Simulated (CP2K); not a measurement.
**C2H8BNSi (SMILES [NH3+][BH2-]C#C[SiH3]) at PM3**

What is the energy difference between two shapes of C2H8BNSi at PM3? 

Program for the calculation: CP2K 2026.2.

1 further run of the same task is left out (it didn't finish).

### Step 1. The molecule

C2H8BNSi: 13 atoms, total charge 0, spin state singlet. SMILES: `[NH3+][BH2-]C#C[SiH3]`. The shape is that of a GFN2-xTB optimisation.

Bond lengths: N1–B2 1.665 Å, B2–C3 1.551 Å, C3–C4 1.212 Å, C4–Si5 1.836 Å, N1–H6 1.014 Å, N1–H7 1.014 Å, N1–H8 1.014 Å, B2–H9 1.192 Å, B2–H10 1.192 Å, Si5–H11 1.468 Å, Si5–H12 1.469 Å, Si5–H13 1.474 Å. Some angles: N1–B2–C3 104.2°, B2–C3–C4 178.7°, C3–C4–Si5 179.5°, N1–B2–H9 106.0°, N1–B2–H10 106.0°, C3–B2–H9 112.9°, C3–B2–H10 112.9°, B2–N1–H6 110.1°, B2–N1–H7 108.0°, B2–N1–H8 108.0°.

### Step 2. Energy and gradient at PM3

File job.inp:

```
&GLOBAL
  PROJECT job
  RUN_TYPE ENERGY_FORCE
  PRINT_LEVEL MEDIUM
&END GLOBAL
&FORCE_EVAL
  METHOD Quickstep
  &DFT
    CHARGE 0
    MULTIPLICITY 1
    &QS
      METHOD PM3
      EPS_DEFAULT 1.0E-10
      &SE
        &COULOMB
          CUTOFF [angstrom] 50
          RC_RANGE [angstrom] 0
        &END COULOMB
        &EXCHANGE
          CUTOFF [angstrom] 50
          RC_RANGE [angstrom] 0
        &END EXCHANGE
      &END SE
    &END QS
    &POISSON
      PERIODIC NONE
      POISSON_SOLVER ANALYTIC
    &END POISSON
    &SCF
      SCF_GUESS ATOMIC
      EPS_SCF 1.0E-07
      MAX_SCF 100
      ADDED_MOS 2
      &DIAGONALIZATION
        ALGORITHM STANDARD
      &END DIAGONALIZATION
      &MIXING
        METHOD DIRECT_P_MIXING
        ALPHA 0.4
      &END MIXING
    &END SCF
    &PRINT
      &MOMENTS
        PERIODIC F
        REFERENCE COM
        MAX_MOMENT 1
      &END MOMENTS
      &MO ON
        ENERGIES T
        OCCUPATION_NUMBERS T
        NDIGITS 6
        &EACH
          QS_SCF 0
        &END EACH
        ADD_LAST NUMERIC
      &END MO
      &HIRSHFELD OFF
      &END HIRSHFELD
    &END PRINT
  &END DFT
  &SUBSYS
    &CELL
      ABC [angstrom] 15 18.8 16.2
      PERIODIC NONE
    &END CELL
    &COORD
      N      6.703060    11.865610     8.764910
      B      8.211150    11.204460     9.008520
      C      8.125220     9.807020     8.340280
      C      8.034270     8.721450     7.808390
      Si     7.904520     7.071370     7.013600
      H      6.658270    12.791110     9.176380
      H      6.018750    11.252430     9.194250
      H      6.539300    11.913230     7.765130
      H      8.356960    11.146040    10.190230
      H      8.981250    11.933510     8.463750
      H      8.962170     6.899220     6.009770
      H      8.001970     6.008890     8.023110
      H      6.592360     6.977270     6.348970
    &END COORD
  &END SUBSYS
  &PRINT
    &FORCES ON
    &END FORCES
  &END PRINT
&END FORCE_EVAL
```

Run with:

```
$ OMP_NUM_THREADS=1 cp2k.psmp -i job.inp -o job.out
```

The log of the run:

```text
CP2K| version string:                                       CP2K version 2026.2
[...]
 GLOBAL| Method name                                                        CP2K
[...]
 GLOBAL| Run type                                                   ENERGY_FORCE
[...]
                             - Atoms:                                         13
[...]
                             - Spherical basis functions:                     28
[...]
 Number of electrons:                                                         28
[...]
     1 P_Mix/Diag. 0.40E+00    0.0     0.94605787       -16.7478185462 -1.67E+01
[...]
    23 DIIS/Diag.  0.81E-07    0.0     0.00000007       -23.9531300890 -6.39E-14
  *** SCF run converged in    23 steps ***
  Core-core repulsion energy [eV]:                           1693.33244091628649
  Core Hamiltonian energy [eV]:                              -950.90945948075489
  Two-electron integral energy [eV]:                        -2788.44159770872693
  Electronic energy [eV]:                                   -2345.13025833511847
  Total energy [eV]:                                         -651.79781741883198
  Atomic reference energy [eV]:                               652.93894466923689
  Heat of formation [kcal/mol]:                                26.31502162517886
[...]
 SE_DIPOLE| Moment [Debye]          4.59620085      -2.89030365       0.33903996
 SE_DIPOLE| Derivative [a.u.]       0.00000000       0.00000000       0.00000000
 ENERGY| Total FORCE_EVAL ( QS ) energy [hartree]            -23.953130089037629
 FORCES| Atomic forces [hartree/bohr]
 FORCES|   Atom     x               y               z               |f|
 FORCES|      1  1.04156872E-02 -5.92810549E-03  1.00245151E-03   1.20263828E-02
 FORCES|      2 -3.53479666E-02 -8.30153639E-03 -1.65026902E-02   3.98839947E-02
 FORCES|      3 -1.34534293E-03 -1.49661910E-02 -7.75592908E-03   1.69100933E-02
 FORCES|      4  1.31685187E-03 -6.04262363E-03 -1.68659044E-03   6.41030315E-03
 FORCES|      5  8.79379888E-04  3.73807006E-02  1.71339291E-02   4.11298141E-02
 FORCES|      6 -8.02097375E-04 -1.47087428E-02 -7.08416842E-03   1.63455167E-02
 FORCES|      7  8.76718453E-03  1.08579818E-02 -6.16850461E-03   1.52581042E-02
 FORCES|      8  9.76847793E-04  9.58010081E-04  1.52093056E-02   1.52707233E-02
 FORCES|      9  7.15274199E-03  2.64070446E-03  3.47317472E-03   8.37842353E-03
 FORCES|     10  6.94991204E-03  2.39365901E-03  3.96505627E-03   8.35179933E-03
 FORCES|     11  5.40647652E-03  3.86182619E-05 -4.20426753E-03   6.84889372E-03
 FORCES|     12  9.08151611E-04 -4.15335890E-03  5.27889251E-03   6.77804070E-03
 FORCES|     13 -5.27782648E-03 -1.69116048E-04 -2.66065941E-03   5.91296551E-03
[...]
```

Wall time 0.3 s (1 thread of Arm Neoverse V1, shared host).

### Step 3. The distorted shape

File job.inp:

```
&global
  project job
  run_type ENERGY_FORCE
  print_level MEDIUM
&end

&force_eval
  method QUICKSTEP
  &dft
    &qs
      method PM3
      eps_default 1.0E-10
      &se
        &coulomb
          cutoff [angstrom] 50
          rc_range [angstrom] 0
        &end
        &exchange
          cutoff [angstrom] 50
          rc_range [angstrom] 0
        &end
      &end
    &end
    &poisson
      periodic NONE
      poisson_solver ANALYTIC
    &end
    &scf
      scf_guess ATOMIC
      eps_scf 1.0E-07
      max_scf 100
      added_mos 2
      &diagonalization
        algorithm STANDARD
      &end
      &mixing
        method DIRECT_P_MIXING
        alpha 0.4
      &end
    &end
    &print
      &moments
        periodic F
        reference COM
        max_moment 1
      &end
      &mo ON
        energies T
        occupation_numbers T
        ndigits 6
        &each
          qs_scf 0
        &end
        add_last NUMERIC
      &end
      &hirshfeld OFF
      &end
    &end
  &end
  &subsys
    &cell
      abc 15 18.8 16.2
      periodic NONE
    &end
    &coord
      N      6.730140    11.904810     8.746360
      B      8.227846    11.205352     8.986912
      C      8.113238     9.813497     8.302982
      C      8.061697     8.668170     7.778096
      Si     7.876513     7.069771     6.990476
      H      6.675018    12.791188     9.187960
      H      6.005520    11.247928     9.142052
      H      6.520044    11.944976     7.736940
      H      8.365798    11.155254    10.197182
      H      8.994480    11.926638     8.449944
      H      8.965460     6.911166     6.002818
      H      7.972820     6.008812     7.979596
      H      6.564024     6.972720     6.276564
    &end
  &end
  &print
    &forces ON
    &end
  &end
&end
```

Run with:

```
$ OMP_NUM_THREADS=1 cp2k.psmp -i job.inp -o job.out
```

The log of the run:

```text
CP2K| version string:                                       CP2K version 2026.2
[...]
 GLOBAL| Method name                                                        CP2K
[...]
 GLOBAL| Run type                                                   ENERGY_FORCE
[...]
                             - Atoms:                                         13
[...]
                             - Spherical basis functions:                     28
[...]
 Number of electrons:                                                         28
[...]
     1 P_Mix/Diag. 0.40E+00    0.0     0.94282875       -16.8135907907 -1.68E+01
[...]
    23 DIIS/Diag.  0.75E-07    0.0     0.00000006       -23.9446350279 -4.97E-14
  *** SCF run converged in    23 steps ***
  Core-core repulsion energy [eV]:                           1683.38086519463218
  Core Hamiltonian energy [eV]:                              -950.05620319161153
  Two-electron integral energy [eV]:                        -2769.78263410297950
  Electronic energy [eV]:                                   -2334.94752024310128
  Total energy [eV]:                                         -651.56665504846922
  Atomic reference energy [eV]:                               652.93894466923689
  Heat of formation [kcal/mol]:                                31.64575294621632
[...]
 SE_DIPOLE| Moment [Debye]          4.60063845      -3.12445030       0.29021857
 SE_DIPOLE| Derivative [a.u.]       0.00000000       0.00000000       0.00000000
 ENERGY| Total FORCE_EVAL ( QS ) energy [hartree]            -23.944635027868337
 FORCES| Atomic forces [hartree/bohr]
 FORCES|   Atom     x               y               z               |f|
 FORCES|      1 -1.54506748E-02 -4.31197006E-02 -8.93093179E-03   4.66668349E-02
 FORCES|      2 -3.89209558E-02 -1.04097005E-02 -6.28187511E-03   4.07757847E-02
 FORCES|      3  5.76399842E-04 -9.50622434E-02 -3.98322984E-02   1.03071695E-01
 FORCES|      4 -3.47757685E-03  8.63277055E-02  3.67933814E-02   9.39059061E-02
 FORCES|      5  2.58793487E-03  3.02174795E-02  7.13962016E-03   3.11571445E-02
 FORCES|      6 -1.83128808E-03 -9.13607448E-04 -3.79793335E-03   4.31423137E-03
 FORCES|      7  2.76054920E-02  2.72820791E-02 -9.72436797E-03   4.00117278E-02
 FORCES|      8  9.02966974E-03  6.10189434E-03  2.62557688E-02   2.84276880E-02
 FORCES|      9  5.54672923E-03  1.88894616E-03 -7.76028798E-03   9.72401112E-03
 FORCES|     10  1.08802291E-02  5.13584171E-03  1.49381272E-03   1.21238497E-02
 FORCES|     11  3.40162715E-03 -1.17005847E-03 -3.63229031E-03   5.11210690E-03
 FORCES|     12  2.47255019E-04 -7.59649725E-03  7.36436577E-03   1.05830898E-02
 FORCES|     13 -1.94841421E-04  1.31786137E-03  9.13036066E-04   1.61504075E-03
[...]
```

It took 0.32 s on 1 thread of Arm Neoverse V1, shared host.

### Step 4. Summary of results

Level: PM3.

```
                                                  quantity          value
                                 first shape: total energy   -23.95313 Eh
                                first shape: dipole moment         5.44 D
                                  first shape: HOMO energy       -9.21 eV
                                  first shape: LUMO energy        0.98 eV
                                first shape: HOMO–LUMO gap       10.19 eV
    first shape: heat of formation at this unrelaxed shape  26.3 kcal/mol
                     first shape: largest force on an atom     2.115 eV/Å
                             distorted shape: total energy   -23.94464 Eh
                            distorted shape: dipole moment         5.57 D
                              distorted shape: HOMO energy       -8.96 eV
                              distorted shape: LUMO energy        0.96 eV
                            distorted shape: HOMO–LUMO gap        9.92 eV
distorted shape: heat of formation at this unrelaxed shape  31.6 kcal/mol
                 distorted shape: largest force on an atom     5.300 eV/Å
                    energy change with the atoms displaced       0.231 eV
```

In words: With the atoms displaced the energy rises by 0.23 eV (22.3 kJ/mol). The first shape isn't relaxed at this level, so the change isn't measured from a minimum. The largest force (first shape) is 2.11 eV/Å: the shape isn't a stationary point for this species at this level.
